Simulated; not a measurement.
# Ir³⁺ in [Kr] 4d10 4f14 5p6 5d6 5f2: an all-electron calculation

Aim: the levels, the sizes of the orbitals and the parts of the energy of the iridium ion Ir3+.

Method: Dirac Kohn-Sham, PBE, spin-unpolarised, spherical densities, point nucleus; open shells fill j = l - 1/2 first. Code: a radial shooting solver on a logarithmic mesh, Libxc functionals.

## (1) The system

| Property | Result |
| --- | --- |
| element | iridium (Z = 77) |
| charge | +3 |
| electrons | 74 |
| configuration | [Kr] 4d10 4f14 5p6 5d6 5f2 |

In the logs a row gives level, spin channel, occupation and eigenvalue; Etot, Ekin, Encl (electron-nucleus), Eh (Hartree) and Exc are energies, all in hartree; err is the last residual, it the number of iterations.

## (2) The run

The run's settings:

```text
Z 77
configuration [Kr] 4d10 4f14 5p6 5d6 5f2 5s0 6p0
relativity Dirac
functional pbe,pbe
spin unpolarised
j_filling energy
nucleus point
c 137.035999084
```

Log:

```text
1s1/2   1   2.0000       -2795.82043110
2s1/2   1   2.0000        -490.36402035
2p1/2   1   2.0000        -469.76020889
2p3/2   1   4.0000        -409.93304646
3s1/2   1   2.0000        -116.20301859
3p1/2   1   2.0000        -106.98541377
3p3/2   1   4.0000         -93.88451659
3d3/2   1   4.0000         -78.52088776
3d5/2   1   6.0000         -75.69008132
4s1/2   1   2.0000         -26.35364052
4p1/2   1   2.0000         -22.46525759
4p3/2   1   4.0000         -19.36635247
4d3/2   1   4.0000         -12.99746103
4d5/2   1   6.0000         -12.42154281
4f5/2   1   6.0000          -4.31018062
4f7/2   1   8.0000          -4.19415971
5p1/2   1   2.0000          -4.16615505
5p3/2   1   4.0000          -3.62286322
5d3/2   1   4.0000          -1.87010515
5d5/2   1   2.0000          -1.80315633
5f5/2   1   2.0000          -0.51215962
5f7/2   1   0.0000          -0.50999081
5s1/2   1   0.0000          -5.42308964
6p1/2   1   0.0000          -1.09140855
6p3/2   1   0.0000          -1.00308728
Etot -17846.691476249165
Ekin 20342.823070760358
Encl -44658.66043287105
Eh 6815.917828194699
Exc -346.771942333168
err 5.1721172845764375e-09
it 15
```

## (3) Shells

Radial moments (bohr):

```tsv
level	occupation	energy (eV)	<r>	outermost maximum (interpolated)	90 % within	nodes
1s1/2	2	-76078	0.01743	0.0108	0.0318	0
2s1/2	2	-13343.5	0.07294	0.0625	0.114	1
2p1/2	2	-12782.8	0.06017	0.0462	0.100	0
2p3/2	4	-11154.8	0.06848	0.0534	0.111	0
3s1/2	2	-3162.0	0.1899	0.176	0.279	2
3p1/2	2	-2911.2	0.1801	0.164	0.271	1
3p3/2	4	-2554.7	0.1954	0.179	0.292	1
3d3/2	4	-2136.7	0.1705	0.140	0.265	0
3d5/2	6	-2059.6	0.1751	0.144	0.271	0
4s1/2	2	-717.12	0.4231	0.398	0.607	3
4p1/2	2	-611.31	0.4266	0.397	0.620	2
4p3/2	4	-526.99	0.4601	0.427	0.668	2
4d3/2	4	-353.68	0.4713	0.421	0.705	1
4d5/2	6	-338.01	0.4825	0.431	0.721	1
5s1/2	0	-147.57	0.9600	0.884	1.37	4
4f5/2	6	-117.29	0.5256	0.392	0.849	0
4f7/2	8	-114.13	0.5328	0.397	0.861	0
5p1/2	2	-113.37	1.033	0.935	1.49	3
5p3/2	4	-98.583	1.118	1.01	1.61	3
5d3/2	4	-50.888	1.392	1.19	2.07	2
5d5/2	2	-49.066	1.427	1.22	2.12	2
6p1/2	0	-29.699	2.535	2.30	3.63	4
6p3/2	0	-27.295	2.724	2.48	3.88	4
5f5/2	2	-13.937	3.207	2.68	4.94	1
5f7/2	0	-13.878	3.230	2.70	4.97	1
```

Radial density 4πr²ρ:

```tsv
r (bohr)	4πr²ρ (e/bohr)
0.000891	7.958
0.00142	15.80
0.00224	29.59
0.00355	51.97
0.00565	81.11
0.00899	105.7
0.0143	108.5
0.0227	97.86
0.0362	119.0
0.0575	141.2
0.0915	111.8
0.146	131.5
0.230	83.06
0.365	82.64
0.581	48.54
0.924	18.31
1.47	8.328
2.34	1.572
3.72	0.5115
5.91	0.08045
```

Radial Coulomb (F) and exchange (G) integrals, eV:

```tsv
integral	shells	value
F0	5f5/2, 5f5/2	7.665
F2	5f5/2, 5f5/2	3.890
F4	5f5/2, 5f5/2	2.511
F6	5f5/2, 5f5/2	1.828
F0	5f5/2, 5d5/2	9.732
F2	5f5/2, 5d5/2	3.328
F4	5f5/2, 5d5/2	1.821
G1	5f5/2, 5d5/2	2.990
G3	5f5/2, 5d5/2	1.798
G5	5f5/2, 5d5/2	1.262
```

X-ray form factor f at sin θ/λ (1/Å): 0.05: 73.03, 0.15: 67.55, 0.25: 60.86, 0.4: 51.14, 0.6: 41.02, 1: 27.38, 1.5: 18.30.

## (4) Results

```
                        quantity                   value
                    total energy     -17846.6915 hartree
exchange-correlation share of it                  1.94 %
                            −T/E                  1.1399
          highest occupied level       5f5/2, -13.937 eV
    most extended occupied level  5f5/2, <r> = 3.21 bohr
 radius at density 0.001 e/bohr³               4.63 bohr
    maxima of the radial density                       4
```

What this shows: 5 principal shells are occupied and 4 maxima appear in the radial density; where shells overlap, one shows as a shoulder or not at all. −T/E is 1.140: with relativity the kinetic term as defined here no longer equals −E. This is not the tabulated ground configuration, so its levels and sizes aren't those of the ground state, and no measured value stands beside it.

The run behind this took 0.21 s (wall time) on one thread (processor not recorded).
